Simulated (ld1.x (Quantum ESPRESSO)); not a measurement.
# A TM potential for rhenium, from input to tests, part 2 of 2

Aim: build the potential from the settings below, then test how well it stands in for the atom: other configurations, scattering, ghost states and the plane-wave cutoff that it needs.

ld1.x (Quantum ESPRESSO) 7.5; PBE, scalar-relativistic. Earlier steps stand in the parts before.

## 3. Transferability test

File Re.test.in:

```
 &input
   title='Re', zed=75., rel=1, dft='PBE', iswitch=2,
   config='[Xe] 4f14 5d5 6s2 6p0'
 /
 &test
   file_pseudo='Re.UPF', nconf=8,
   configts(1)='5d5 6s2 6p0',
   configts(2)='5d5 6s1 6p0',
   configts(3)='5d5 6s0 6p0',
   configts(4)='5d4 6s0 6p0',
   configts(5)='5d5 6s1 6p1',
   configts(6)='5d5 6s1.5 6p0',
   configts(7)='5d4 6s2 6p0',
   configts(8)='5d5.5 6s1.5 6p0'
 /
```

Run with:

```sh
ld1.x < Re.test.in > Re.test.out
```

Re.test.out, the pseudopotential blocks, each with the warnings that came before it:

```text
     ---------------------- Testing the pseudopotential ----------------------

     Re
     scalar relativistic calculation

     atomic number is 75.00   valence charge is  7.00
     dft =PBE   lsd =0 sic =0 latt =0  beta=0.20 tr2=1.0E-14
     mesh =1275 r(mesh) = 100.23444 xmin = -7.00 dx = 0.01250

     n l     nl             e AE (Ry)        e PS (Ry)    De AE-PS (Ry)
     3 2     5D   1( 5.00)       -0.39444       -0.39442       -0.00002
     1 0     6S   1( 2.00)       -0.43681       -0.43681        0.00000
     2 1     6P   1( 0.00)       -0.09693       -0.09693       -0.00000

     eps = 5.1E-15  iter =  6

     Etot =  -33384.463864 Ry,  -16692.231932 Ha, -454218.770407 eV
     Etotps =   -56.449691 Ry,     -28.224845 Ha,    -768.037172 eV

     Ekin =      18.140607 Ry,       9.070304 Ha,     246.815536 eV
     Encl =     -53.959638 Ry,     -26.979819 Ha,    -734.158282 eV
     Ehrt =      19.824679 Ry,       9.912340 Ha,     269.728505 eV
     Ecxc =     -41.433444 Ry,     -20.716722 Ha,    -563.730724 eV
     (Ecc =     -34.512826 Ry,     -17.256413 Ha,    -469.570917 eV)
     Epseu=       0.978105 Ry,       0.489052 Ha,      13.307793 eV

     ---------------------- End of pseudopotential test ----------------------

     Warning: n=2, l=1 expected 0 nodes, found 1
     ---------------------- Testing the pseudopotential ----------------------

     Re
     scalar relativistic calculation

     atomic number is 75.00   valence charge is  7.00
     dft =PBE   lsd =0 sic =0 latt =0  beta=0.20 tr2=1.0E-14
     mesh =1275 r(mesh) = 100.23444 xmin = -7.00 dx = 0.01250

     n l     nl             e AE (Ry)        e PS (Ry)    De AE-PS (Ry)
     3 2     5D   1( 5.00)       -0.95120       -0.94957       -0.00163
     1 0     6S   1( 1.00)       -0.93218       -0.93360        0.00142
     2 1     6P   1( 0.00)       -0.51217       -0.51217        0.00000

     eps = 3.3E-15  iter =  7

     Etot =  -33383.784153 Ry,  -16691.892077 Ha, -454209.522475 eV
     Etotps =   -55.769095 Ry,     -27.884547 Ha,    -758.777192 eV
     dEtot_ae =       0.679710 Ry
     dEtot_ps =       0.680596 Ry,   Delta E=      -0.000886 Ry

     Ekin =      18.677603 Ry,       9.338802 Ha,     254.121738 eV
     Encl =     -50.123656 Ry,     -25.061828 Ha,    -681.967076 eV
     Ehrt =      16.168853 Ry,       8.084426 Ha,     219.988450 eV
     Ecxc =     -41.074397 Ry,     -20.537199 Ha,    -558.845642 eV
     (Ecc =     -34.512826 Ry,     -17.256413 Ha,    -469.570917 eV)
     Epseu=       0.582502 Ry,       0.291251 Ha,       7.925339 eV

     ---------------------- End of pseudopotential test ----------------------

     ---------------------- Testing the pseudopotential ----------------------

     Re
     scalar relativistic calculation

     atomic number is 75.00   valence charge is  7.00
     dft =PBE   lsd =0 sic =0 latt =0  beta=0.20 tr2=1.0E-14
     mesh =1275 r(mesh) = 100.23444 xmin = -7.00 dx = 0.01250

     n l     nl             e AE (Ry)        e PS (Ry)    De AE-PS (Ry)
     3 2     5D   1( 5.00)       -1.57405       -1.57154       -0.00251
     1 0     6S   1( 0.00)       -1.47497       -1.47898        0.00401
     2 1     6P   1( 0.00)       -0.98431       -1.25159        0.26728  !

     eps = 2.4E-17  iter =  7

     Etot =  -33382.584513 Ry,  -16691.292256 Ha, -454193.200530 eV
     Etotps =   -54.566464 Ry,     -27.283232 Ha,    -742.414569 eV
     dEtot_ae =       1.879351 Ry
     dEtot_ps =       1.883227 Ry,   Delta E=      -0.003875 Ry

     Ekin =      19.191011 Ry,       9.595506 Ha,     261.107011 eV
     Encl =     -45.729232 Ry,     -22.864616 Ha,    -622.177899 eV
     Ehrt =      12.652735 Ry,       6.326367 Ha,     172.149229 eV
     Ecxc =     -40.680979 Ry,     -20.340489 Ha,    -553.492910 eV
     (Ecc =     -34.512826 Ry,     -17.256413 Ha,    -469.570917 eV)

     ---------------------- End of pseudopotential test ----------------------

     ---------------------- Testing the pseudopotential ----------------------

     Re
     scalar relativistic calculation

     atomic number is 75.00   valence charge is  7.00
     dft =PBE   lsd =0 sic =0 latt =0  beta=0.20 tr2=1.0E-14
     mesh =1275 r(mesh) = 100.23444 xmin = -7.00 dx = 0.01250

     n l     nl             e AE (Ry)        e PS (Ry)    De AE-PS (Ry)
     3 2     5D   1( 4.00)       -2.42984       -2.44182        0.01198  !
     1 0     6S   1( 0.00)       -2.16150       -2.16726        0.00577  !
     2 1     6P   1( 0.00)       -1.57807       -1.57807        0.00000

     eps = 3.1E-18  iter =  7

     Etot =  -33380.590613 Ry,  -16690.295306 Ha, -454166.072145 eV
     Etotps =   -52.568643 Ry,     -26.284321 Ha,    -715.232819 eV
     dEtot_ae =       3.873251 Ry
     dEtot_ps =       3.881048 Ry,   Delta E=      -0.007797 Ry

     Ekin =      16.911958 Ry,       8.455979 Ha,     230.098908 eV
     Encl =     -38.342268 Ry,     -19.171134 Ha,    -521.673138 eV
     Ehrt =       8.602130 Ry,       4.301065 Ha,     117.037941 eV
     Ecxc =     -39.740462 Ry,     -19.870231 Ha,    -540.696530 eV
     (Ecc =     -34.512826 Ry,     -17.256413 Ha,    -469.570917 eV)

     ---------------------- End of pseudopotential test ----------------------

     ---------------------- Testing the pseudopotential ----------------------

     Re
     scalar relativistic calculation

     atomic number is 75.00   valence charge is  7.00
     dft =PBE   lsd =0 sic =0 latt =0  beta=0.20 tr2=1.0E-14
     mesh =1275 r(mesh) = 100.23444 xmin = -7.00 dx = 0.01250

     n l     nl             e AE (Ry)        e PS (Ry)    De AE-PS (Ry)
     3 2     5D   1( 5.00)       -0.50755       -0.50886        0.00131
     1 0     6S   1( 1.00)       -0.51972       -0.52066        0.00094
     2 1     6P   1( 1.00)       -0.15586       -0.15594        0.00008

     eps = 6.4E-15  iter =  8

     Etot =  -33384.112136 Ry,  -16692.056068 Ha, -454213.984901 eV
     Etotps =   -56.097503 Ry,     -28.048751 Ha,    -763.245404 eV
     dEtot_ae =       0.351728 Ry
     dEtot_ps =       0.352188 Ry,   Delta E=      -0.000460 Ry

     Ekin =      18.620742 Ry,       9.310371 Ha,     253.348099 eV
     Encl =     -53.126038 Ry,     -26.563019 Ha,    -722.816571 eV
     Ehrt =      19.047011 Ry,       9.523506 Ha,     259.147788 eV
     Ecxc =     -41.306865 Ry,     -20.653433 Ha,    -562.008531 eV
     (Ecc =     -34.512826 Ry,     -17.256413 Ha,    -469.570917 eV)
     Epseu=       0.667648 Ry,       0.333824 Ha,       9.083811 eV

     ---------------------- End of pseudopotential test ----------------------

     ---------------------- Testing the pseudopotential ----------------------

     Re
     scalar relativistic calculation

     atomic number is 75.00   valence charge is  7.00
     dft =PBE   lsd =0 sic =0 latt =0  beta=0.20 tr2=1.0E-14
     mesh =1275 r(mesh) = 100.23444 xmin = -7.00 dx = 0.01250

     n l     nl             e AE (Ry)        e PS (Ry)    De AE-PS (Ry)
     3 2     5D   1( 5.00)       -0.66349       -0.66264       -0.00086
     1 0     6S   1( 1.50)       -0.67770       -0.67830        0.00060
     2 1     6P   1( 0.00)       -0.29555       -0.29555        0.00000

     eps = 3.0E-15  iter =  9

     Etot =  -33384.185965 Ry,  -16692.092983 Ha, -454214.989401 eV
     Etotps =   -56.171544 Ry,     -28.085772 Ha,    -764.252785 eV
     dEtot_ae =       0.277899 Ry
     dEtot_ps =       0.278147 Ry,   Delta E=      -0.000249 Ry

     Ekin =      18.410182 Ry,       9.205091 Ha,     250.483283 eV
     Encl =     -52.117251 Ry,     -26.058626 Ha,    -709.091325 eV
     Ehrt =      17.993001 Ry,       8.996501 Ha,     244.807251 eV
     Ecxc =     -41.259800 Ry,     -20.629900 Ha,    -561.368172 eV
     (Ecc =     -34.512826 Ry,     -17.256413 Ha,    -469.570917 eV)
     Epseu=       0.802324 Ry,       0.401162 Ha,      10.916178 eV

     ---------------------- End of pseudopotential test ----------------------

     ---------------------- Testing the pseudopotential ----------------------

     Re
     scalar relativistic calculation

     atomic number is 75.00   valence charge is  7.00
     dft =PBE   lsd =0 sic =0 latt =0  beta=0.20 tr2=1.0E-14
     mesh =1275 r(mesh) = 100.23444 xmin = -7.00 dx = 0.01250

     n l     nl             e AE (Ry)        e PS (Ry)    De AE-PS (Ry)
     3 2     5D   1( 4.00)       -1.09167       -1.10072        0.00905  !
     1 0     6S   1( 2.00)       -1.00532       -1.00417       -0.00114
     2 1     6P   1( 0.00)       -0.55608       -0.55608        0.00000

     eps = 4.6E-16  iter =  9

     Etot =  -33383.731837 Ry,  -16691.865918 Ha, -454208.810672 eV
     Etotps =   -55.714031 Ry,     -27.857016 Ha,    -758.028011 eV
     dEtot_ae =       0.732027 Ry
     dEtot_ps =       0.735660 Ry,   Delta E=      -0.003633 Ry

     Ekin =      16.351006 Ry,       8.175503 Ha,     222.466774 eV
     Encl =     -48.032498 Ry,     -24.016249 Ha,    -653.515434 eV
     Ehrt =      15.384891 Ry,       7.692445 Ha,     209.322100 eV
     Ecxc =     -40.675181 Ry,     -20.337590 Ha,    -553.414030 eV
     (Ecc =     -34.512826 Ry,     -17.256413 Ha,    -469.570917 eV)
     Epseu=       1.257751 Ry,       0.628876 Ha,      17.112579 eV

     ---------------------- End of pseudopotential test ----------------------

     ---------------------- Testing the pseudopotential ----------------------

     Re
     scalar relativistic calculation

     atomic number is 75.00   valence charge is  7.00
     dft =PBE   lsd =0 sic =0 latt =0  beta=0.20 tr2=1.0E-14
     mesh =1275 r(mesh) = 100.23444 xmin = -7.00 dx = 0.01250

     n l     nl             e AE (Ry)        e PS (Ry)    De AE-PS (Ry)
     3 2     5D   1( 5.50)       -0.34202       -0.33984       -0.00218
     1 0     6S   1( 1.50)       -0.41213       -0.41364        0.00152
     2 1     6P   1( 0.00)       -0.08704       -0.08810        0.00106

     eps = 9.1E-15  iter =  8

     Etot =  -33384.435778 Ry,  -16692.217889 Ha, -454218.388284 eV
     Etotps =   -56.420478 Ry,     -28.210239 Ha,    -767.639710 eV
     dEtot_ae =       0.028086 Ry
     dEtot_ps =       0.029213 Ry,   Delta E=      -0.001127 Ry

     Ekin =      19.065782 Ry,       9.532891 Ha,     259.403175 eV
     Encl =     -54.759406 Ry,     -27.379703 Ha,    -745.039669 eV
     Ehrt =      20.150837 Ry,      10.075419 Ha,     274.166108 eV
     Ecxc =     -41.581312 Ry,     -20.790656 Ha,    -565.742568 eV
     (Ecc =     -34.512826 Ry,     -17.256413 Ha,    -469.570917 eV)
     Epseu=       0.703621 Ry,       0.351810 Ha,       9.573245 eV

     ---------------------- End of pseudopotential test ----------------------
```

Excitation and ionisation energies from 5d5 6s2 6p0, with the error of the potential. A star marks tests that logged a warning. The frozen-core shift comes from a second all-electron run, not shown, with the core orbitals held at their reference shape; it is that run's ΔE less the relaxed one.

```tsv
valence configuration	charge	ΔE all-electron (eV)	error AE − PS (meV)	frozen-core shift (meV)
5d5 6s1 6p0 *	+1	9.248	-12	+4.7
5d5 6s0 6p0	+2	25.570	-53	+17
5d4 6s0 6p0	+3	52.698	-106	+151
5d5 6s1 6p1	0	4.786	-6.3	+1.9
5d5 6s1.5 6p0	+0.5	3.781	-3.4	+1.7
5d4 6s2 6p0	+1	9.960	-49	+39
5d5.5 6s1.5 6p0	0	0.382	-15	+8.7
```

## 4. Logarithmic derivatives

Taken from the files of the generation run. The phase is arctan(r·u′/u) with u = r·R, unwrapped, with energies in Ry. A pole is an energy at which the radial function vanishes at the test radius. The pseudo phase is shifted by a multiple of π to meet the all-electron one at the reference energy. Levels narrower than the energy grid can be missing from the poles. The last column is the largest difference on the grid between −1 and +1 Ry.

```tsv
channel	radius (bohr)	reference (Ry)	poles AE	poles PS	window around the reference with phases within 0.05 rad (Ry)	largest difference near zero (rad)
s	3.41	-0.44	0.33	0.32, 4.37	below 1.7	0.005
p	3.41	-0.10	1.35	-0.49, 1.40	-0.4 to 3.3	3.126
d	3.41	-0.39	-0.24, 3.21	-0.24, 3.20	the whole range	0.002
```

Phases (rad) along the scan:

```csv
E (Ry),p AE,p PS,s AE,s PS
-2.00,1.341,4.479,1.310,1.311
-1.52,1.297,4.433,1.236,1.236
-1.04,1.218,4.351,1.032,1.032
-0.56,1.027,4.097,-0.309,-0.309
-0.08,0.159,0.159,-1.399,-1.400
0.40,-1.171,-1.160,-1.590,-1.591
0.88,-1.460,-1.451,-1.689,-1.694
1.36,-1.572,-1.565,-1.789,-1.804
1.84,-1.647,-1.640,-1.964,-2.031
2.32,-1.721,-1.715,-2.578,-3.121
2.80,-1.832,-1.830,-4.034,-4.309
3.28,-2.110,-2.158,-4.437,-4.545
3.76,-3.393,-3.738,-4.567,-4.640
4.24,-4.315,-4.414,-4.633,-4.699
4.72,-4.517,-4.569,-4.675,-4.749
```

## 5. Plane-wave convergence, by spherical Bessel functions

A separate test, outside the generator: the pseudo-atom's Hamiltonian at the reference potential is diagonalised in spherical Bessel functions j_l(qr) that vanish at 20 bohr, with q² up to the cutoff.

All-electron valence levels (Ry): 6s -0.4368, 6p -0.0969, 5d -0.3944. The lowest levels of each channel (Ry) by cutoff; the last column sums, over occupied levels, occupation times the distance from the level at 400 Ry. A positive value at high cutoff is not a bound level.

| cutoff (Ry) | s #1 | s #2 | p #1 | p #2 | d #1 | f #1 | Σ f·Δε (mRy) |
| --- | --- | --- | --- | --- | --- | --- | --- |
| 8 | -1.5209 | -0.4288 | -0.0969 | 0.0509 | -0.0663 | 0.1113 | 1656.8 |
| 12 | -2.6925 | -0.4340 | -0.0969 | 0.0508 | -0.2115 | 0.1113 | 920.2 |
| 15 | -2.9958 | -0.4356 | -0.1917 | -0.0969 | -0.2756 | 0.1113 | 596.5 |
| 21 | -3.2420 | -0.4365 | -0.4346 | -0.0969 | -0.3691 | 0.1113 | 127.3 |
| 25 | -3.2536 | -0.4366 | -0.4862 | -0.0969 | -0.3835 | 0.1113 | 55.3 |
| 35 | -3.2557 | -0.4368 | -0.5002 | -0.0969 | -0.3939 | 0.1113 | 2.9 |
| 40 | -3.2569 | -0.4368 | -0.5002 | -0.0969 | -0.3940 | 0.1113 | 2.2 |
| 50 | -3.2579 | -0.4368 | -0.5010 | -0.0969 | -0.3941 | 0.1113 | 1.4 |
| 55 | -3.2580 | -0.4368 | -0.5014 | -0.0969 | -0.3942 | 0.1113 | 0.9 |
| 70 | -3.2581 | -0.4368 | -0.5018 | -0.0969 | -0.3944 | 0.1113 | 0.1 |
| 400 | -3.2582 | -0.4368 | -0.5018 | -0.0969 | -0.3944 | 0.1113 | 0.0 |

The sum stays within 10 mRy from 35 Ry and within 1 mRy from 55 Ry. The sum leaves out empty levels, which can need more. Ghost test: ghost states, bound below the all-electron valence or empty levels of the same l: s at -44.3 eV, p at -6.8 eV.

## 6. Outcome

The summary covers parts 1 to 2.

| quantity | value |
| --- | --- |
| cutoffs for 10 and 1 mRy, occupied levels | 35 Ry and 55 Ry |
| bound ghosts | s at -44.33 eV, p at -6.83 eV |
| largest test error (AE − PS) | -106 meV, for 5d4 6s0 6p0 |
| largest phase difference near zero energy, channels read | 3.126 rad |

In words: A bound ghost (s, p) makes it unfit for use: electrons can fall into a state that the atom doesn't have. By total energies transferability is fair for so large an energy: the largest error is 106 meV on 52.7 eV, for 5d4 6s0 6p0. That test lies far up in energy; among those under 40 eV, nearer to bonding, the largest error is 53 meV. The potential is soft on the atom at that tolerance: the looser tolerance needs 35 Ry. The slowest occupied level is 5d: taken alone it needs 35 Ry to come within 1 mRy, against 18 Ry for 6s. Near zero energy the largest phase difference among the channels read is 3.13 rad, in the p channel. A step near π is an extra or missing state, not a misfit of shape. The pseudo curves have a pole with no partner nearby in the atom's: p at -0.49 Ry. All of this concerns the isolated atom, not yet a solid.

Timing: the calculation behind this needed 1.9 s (wall time) on one thread of Arm Neoverse V2. The machine was shared with other jobs, which can slow a run.
